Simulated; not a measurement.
# F started in the widest void in alpha-quartz SiO2, 163 atoms, charge 0

Aim: let the atoms about the defect relax, then find its formation energy, its levels in the gap and its spin by PBEsol and HSE06.

Method: density functional theory, PAW datasets, plane waves.

**1. Starting point**

163 atoms (54 Si, 108 O, 1 F); a = 14.852 Å, b = 14.852 Å, c = 10.886 Å, α = 90.00°, β = 90.00°, γ = 120.00°. All atoms were shaken off their sites by about 0.02 Å along each axis; atoms next to an added one may be pushed further to make room. Defect site 1: (0.449, 0.333, 0.417). Starting moments add up to 1 μB.

Steps to follow: (2) PBEsol relaxation at the single k point (¼, ¼, ¼), on 1 × NVIDIA GB200 with 8 threads of Arm Neoverse-V2; (3) HSE06 single point at the single k point (¼, ¼, ¼), on 1 × NVIDIA GB200 with 8 threads of Arm Neoverse-V2.

**2. PBEsol relaxation in the fixed cell**

File in.yaml:

```yaml
crystal:
  lattice:
    - [14.852458, 0.000000, 0.000000]
    - [-7.426229, 12.862606, 0.000000]
    - [0.000000, 0.000000, 10.885880]
  atoms:
    - { symbol: Si, position: [0.158490, 0.001822, 0.169496] }
    - { symbol: Si, position: [0.157363, 0.000735, 0.666822] }
    - { symbol: Si, position: [0.156254, 0.332601, 0.167443] }
    - { symbol: Si, position: [0.157404, 0.332633, 0.667359] }
    - { symbol: Si, position: [0.154646, 0.664817, 0.164959] }
    - { symbol: Si, position: [0.156776, 0.669262, 0.665295] }
    - { symbol: Si, position: [0.486634, 0.997054, 0.167918] }
    - { symbol: Si, position: [0.491102, 0.002662, 0.665893] }
    - { symbol: Si, position: [0.490346, 0.331552, 0.165382] }
    - { symbol: Si, position: [0.486349, 0.328845, 0.667921] }
    - { symbol: Si, position: [0.491392, 0.666345, 0.166434] }
    - { symbol: Si, position: [0.489714, 0.668047, 0.667702] }
    - { symbol: Si, position: [0.824912, 0.002182, 0.166470] }
    - { symbol: Si, position: [0.825554, 0.003901, 0.667366] }
    - { symbol: Si, position: [0.823485, 0.333997, 0.167026] }
    - { symbol: Si, position: [0.822748, 0.334855, 0.665382] }
    - { symbol: Si, position: [0.824402, 0.667503, 0.167732] }
    - { symbol: Si, position: [0.823096, 0.667848, 0.665632] }
    - { symbol: Si, position: [0.000627, 0.157936, 0.332701] }
    - { symbol: Si, position: [0.997091, 0.156236, 0.836147] }
    - { symbol: Si, position: [0.001054, 0.492422, 0.334093] }
    - { symbol: Si, position: [0.999858, 0.487684, 0.833412] }
    - { symbol: Si, position: [0.001469, 0.825272, 0.332800] }
    - { symbol: Si, position: [0.000052, 0.822537, 0.835538] }
    - { symbol: Si, position: [0.330782, 0.156600, 0.330916] }
    - { symbol: Si, position: [0.332691, 0.155949, 0.827777] }
    - { symbol: Si, position: [0.333105, 0.489675, 0.330311] }
    - { symbol: Si, position: [0.335867, 0.492765, 0.833987] }
    - { symbol: Si, position: [0.331998, 0.822625, 0.329955] }
    - { symbol: Si, position: [0.331606, 0.824026, 0.833528] }
    - { symbol: Si, position: [0.666536, 0.158825, 0.331745] }
    - { symbol: Si, position: [0.669487, 0.157608, 0.830691] }
    - { symbol: Si, position: [0.666994, 0.489771, 0.332887] }
    - { symbol: Si, position: [0.668178, 0.490523, 0.834182] }
    - { symbol: Si, position: [0.669011, 0.823203, 0.334700] }
    - { symbol: Si, position: [0.668922, 0.824699, 0.834466] }
    - { symbol: Si, position: [0.174509, 0.175138, 0.000543] }
    - { symbol: Si, position: [0.179158, 0.175394, 0.500614] }
    - { symbol: Si, position: [0.175238, 0.510331, 0.996313] }
    - { symbol: Si, position: [0.177001, 0.510644, 0.499919] }
    - { symbol: Si, position: [0.178257, 0.843300, 0.001897] }
    - { symbol: Si, position: [0.177049, 0.843382, 0.502560] }
    - { symbol: Si, position: [0.511458, 0.177532, 0.997008] }
    - { symbol: Si, position: [0.506955, 0.176226, 0.498190] }
    - { symbol: Si, position: [0.509727, 0.508868, 0.000258] }
    - { symbol: Si, position: [0.508132, 0.508317, 0.503292] }
    - { symbol: Si, position: [0.512775, 0.845876, 0.000427] }
    - { symbol: Si, position: [0.508292, 0.841178, 0.499551] }
    - { symbol: Si, position: [0.842280, 0.175588, 0.999926] }
    - { symbol: Si, position: [0.841499, 0.176520, 0.499646] }
    - { symbol: Si, position: [0.842333, 0.510054, 0.000924] }
    - { symbol: Si, position: [0.843596, 0.509458, 0.498537] }
    - { symbol: Si, position: [0.841808, 0.841713, 0.001058] }
    - { symbol: Si, position: [0.841250, 0.844505, 0.499060] }
    - { symbol: O, position: [0.137491, 0.088116, 0.108222] }
    - { symbol: O, position: [0.139585, 0.089865, 0.605609] }
    - { symbol: O, position: [0.135430, 0.421123, 0.108574] }
    - { symbol: O, position: [0.137488, 0.422430, 0.605260] }
    - { symbol: O, position: [0.138076, 0.754743, 0.104347] }
    - { symbol: O, position: [0.139689, 0.756935, 0.608939] }
    - { symbol: O, position: [0.470445, 0.091056, 0.109017] }
    - { symbol: O, position: [0.469723, 0.087944, 0.605884] }
    - { symbol: O, position: [0.468224, 0.420261, 0.108317] }
    - { symbol: O, position: [0.470450, 0.421945, 0.606763] }
    - { symbol: O, position: [0.472673, 0.756343, 0.107564] }
    - { symbol: O, position: [0.470270, 0.755923, 0.606062] }
    - { symbol: O, position: [0.804164, 0.089182, 0.106886] }
    - { symbol: O, position: [0.802997, 0.086907, 0.605561] }
    - { symbol: O, position: [0.805353, 0.422117, 0.108410] }
    - { symbol: O, position: [0.803227, 0.422313, 0.606981] }
    - { symbol: O, position: [0.804694, 0.757009, 0.104716] }
    - { symbol: O, position: [0.803736, 0.755769, 0.609495] }
    - { symbol: O, position: [0.245625, 0.049322, 0.273962] }
    - { symbol: O, position: [0.244206, 0.048572, 0.772801] }
    - { symbol: O, position: [0.244184, 0.385608, 0.274325] }
    - { symbol: O, position: [0.245023, 0.382411, 0.772965] }
    - { symbol: O, position: [0.243006, 0.713650, 0.275955] }
    - { symbol: O, position: [0.245921, 0.714119, 0.778835] }
    - { symbol: O, position: [0.579424, 0.047440, 0.275501] }
    - { symbol: O, position: [0.579966, 0.049448, 0.773698] }
    - { symbol: O, position: [0.578695, 0.383281, 0.273004] }
    - { symbol: O, position: [0.575975, 0.380369, 0.771924] }
    - { symbol: O, position: [0.578848, 0.716640, 0.272150] }
    - { symbol: O, position: [0.576211, 0.715446, 0.771776] }
    - { symbol: O, position: [0.909989, 0.045954, 0.275003] }
    - { symbol: O, position: [0.913463, 0.051065, 0.773158] }
    - { symbol: O, position: [0.911562, 0.385386, 0.276025] }
    - { symbol: O, position: [0.911380, 0.379728, 0.771469] }
    - { symbol: O, position: [0.910670, 0.715199, 0.271658] }
    - { symbol: O, position: [0.912491, 0.717096, 0.772206] }
    - { symbol: O, position: [0.284578, 0.192921, 0.443024] }
    - { symbol: O, position: [0.283730, 0.196541, 0.942738] }
    - { symbol: O, position: [0.284965, 0.528073, 0.440517] }
    - { symbol: O, position: [0.285754, 0.529420, 0.942483] }
    - { symbol: O, position: [0.284759, 0.863314, 0.440070] }
    - { symbol: O, position: [0.281464, 0.862594, 0.937130] }
    - { symbol: O, position: [0.615607, 0.193039, 0.438669] }
    - { symbol: O, position: [0.619169, 0.198723, 0.939247] }
    - { symbol: O, position: [0.616971, 0.528262, 0.439288] }
    - { symbol: O, position: [0.614400, 0.527352, 0.939062] }
    - { symbol: O, position: [0.618461, 0.863567, 0.440476] }
    - { symbol: O, position: [0.618482, 0.861581, 0.939546] }
    - { symbol: O, position: [0.952255, 0.195086, 0.439323] }
    - { symbol: O, position: [0.951928, 0.194931, 0.939415] }
    - { symbol: O, position: [0.949695, 0.528556, 0.441177] }
    - { symbol: O, position: [0.954668, 0.530667, 0.939492] }
    - { symbol: O, position: [0.952519, 0.863336, 0.441360] }
    - { symbol: O, position: [0.952276, 0.863310, 0.938288] }
    - { symbol: O, position: [0.087158, 0.135405, 0.390543] }
    - { symbol: O, position: [0.086467, 0.136916, 0.889180] }
    - { symbol: O, position: [0.088844, 0.472075, 0.394744] }
    - { symbol: O, position: [0.088265, 0.471042, 0.894866] }
    - { symbol: O, position: [0.089285, 0.805001, 0.392227] }
    - { symbol: O, position: [0.089088, 0.804224, 0.892065] }
    - { symbol: O, position: [0.420871, 0.137006, 0.394183] }
    - { symbol: O, position: [0.422058, 0.137871, 0.892553] }
    - { symbol: O, position: [0.422555, 0.472124, 0.395853] }
    - { symbol: O, position: [0.418496, 0.468845, 0.895104] }
    - { symbol: O, position: [0.421285, 0.805631, 0.392489] }
    - { symbol: O, position: [0.421987, 0.803579, 0.896053] }
    - { symbol: O, position: [0.755487, 0.136616, 0.395596] }
    - { symbol: O, position: [0.756009, 0.135881, 0.888148] }
    - { symbol: O, position: [0.755426, 0.471503, 0.394041] }
    - { symbol: O, position: [0.754445, 0.469314, 0.894764] }
    - { symbol: O, position: [0.756144, 0.805235, 0.392781] }
    - { symbol: O, position: [0.755078, 0.804837, 0.890126] }
    - { symbol: O, position: [0.050100, 0.245113, 0.226040] }
    - { symbol: O, position: [0.048245, 0.244112, 0.723111] }
    - { symbol: O, position: [0.049288, 0.577261, 0.226465] }
    - { symbol: O, position: [0.047459, 0.577685, 0.727813] }
    - { symbol: O, position: [0.048102, 0.911149, 0.228903] }
    - { symbol: O, position: [0.047785, 0.911189, 0.723772] }
    - { symbol: O, position: [0.383828, 0.245459, 0.228043] }
    - { symbol: O, position: [0.379496, 0.243388, 0.727696] }
    - { symbol: O, position: [0.380758, 0.578958, 0.226967] }
    - { symbol: O, position: [0.382223, 0.577238, 0.726687] }
    - { symbol: O, position: [0.380767, 0.912373, 0.227946] }
    - { symbol: O, position: [0.382919, 0.909317, 0.725796] }
    - { symbol: O, position: [0.716874, 0.245695, 0.224874] }
    - { symbol: O, position: [0.716252, 0.245893, 0.725260] }
    - { symbol: O, position: [0.711863, 0.575303, 0.226873] }
    - { symbol: O, position: [0.713829, 0.577090, 0.724541] }
    - { symbol: O, position: [0.718054, 0.910767, 0.227916] }
    - { symbol: O, position: [0.714685, 0.910848, 0.727438] }
    - { symbol: O, position: [0.196683, 0.284695, 0.057461] }
    - { symbol: O, position: [0.196545, 0.284371, 0.560686] }
    - { symbol: O, position: [0.198171, 0.617851, 0.058641] }
    - { symbol: O, position: [0.195201, 0.618899, 0.557737] }
    - { symbol: O, position: [0.198501, 0.952197, 0.058973] }
    - { symbol: O, position: [0.196330, 0.952989, 0.560828] }
    - { symbol: O, position: [0.529974, 0.284822, 0.061586] }
    - { symbol: O, position: [0.530839, 0.285006, 0.559332] }
    - { symbol: O, position: [0.526754, 0.615450, 0.056680] }
    - { symbol: O, position: [0.529137, 0.617747, 0.557223] }
    - { symbol: O, position: [0.528109, 0.951421, 0.056958] }
    - { symbol: O, position: [0.530416, 0.951695, 0.560573] }
    - { symbol: O, position: [0.859162, 0.281851, 0.056168] }
    - { symbol: O, position: [0.860774, 0.283833, 0.564585] }
    - { symbol: O, position: [0.865530, 0.618744, 0.063138] }
    - { symbol: O, position: [0.860269, 0.617265, 0.559101] }
    - { symbol: O, position: [0.860184, 0.950494, 0.061310] }
    - { symbol: O, position: [0.863330, 0.951152, 0.559821] }
    - { symbol: F, position: [0.448030, 0.332168, 0.415978], spin: 1 }
  symmetry: { detect: false }
kpoints:
  mp_grid: { grid: [1, 1, 1], shift: [0.25, 0.25, 0.25] }
hamiltonian:
  xc: pbesol
magnetization:
  spin_polarized: true
scf:
  occupations: { method: fermi_dirac, width: 0.01 }
relax:
  f_tol: 0.03
  max_steps: 80
  escape_saddle: false
  adjacent_minimum: "off"
output:
  forces: true
  eigenvalues: true
  populations: true
```

On the command line:

```sh
dft run in.yaml --threads 8 --pin off --max-ram 118750MiB --runs-dir r --events-out ev --progress --plain --backend cuda --devices 0, --max-vram 170GiB
```

Further steps of the session: Single point with HSE06.

**Question.** What will these runs give? Wanted: for each run, formation energy; host gap; top filled to lowest empty; moment.

The runs gave:

```
             level           time  formation energy (eV)  host gap (eV)  top filled to lowest empty (eV)  moment (μB)
PBEsol, relaxation     27 s (GPU)                   1.04           5.72                             0.76         1.00
             HSE06  2.7 min (GPU)                   1.33           7.67                             2.85         1.00
```

```
            quantity                              value
          relaxation  11 recorded steps, 3.39 eV gained
       largest shift                      0.41 Å (F163)
largest local moment                      +0.63 μB on F
```

The relaxation lowers the energy by 3.39 eV; the largest shift is 0.41 Å (F163). The formation energy goes from 1.04 eV (PBEsol) to 1.33 eV (HSE06). The reservoirs are the elements' reference phases; where the defect changes the composition, the value depends on that choice. HSE06 puts 1 localised level over 0.1 eV inside the gap, at 2.88 (empty) eV, the tightest of them shared by about 2 atoms. The host's edges were read at Γ, so band-like levels at this k point need not coincide with them. Finite-cell errors of some tenths of an eV remain in such numbers.
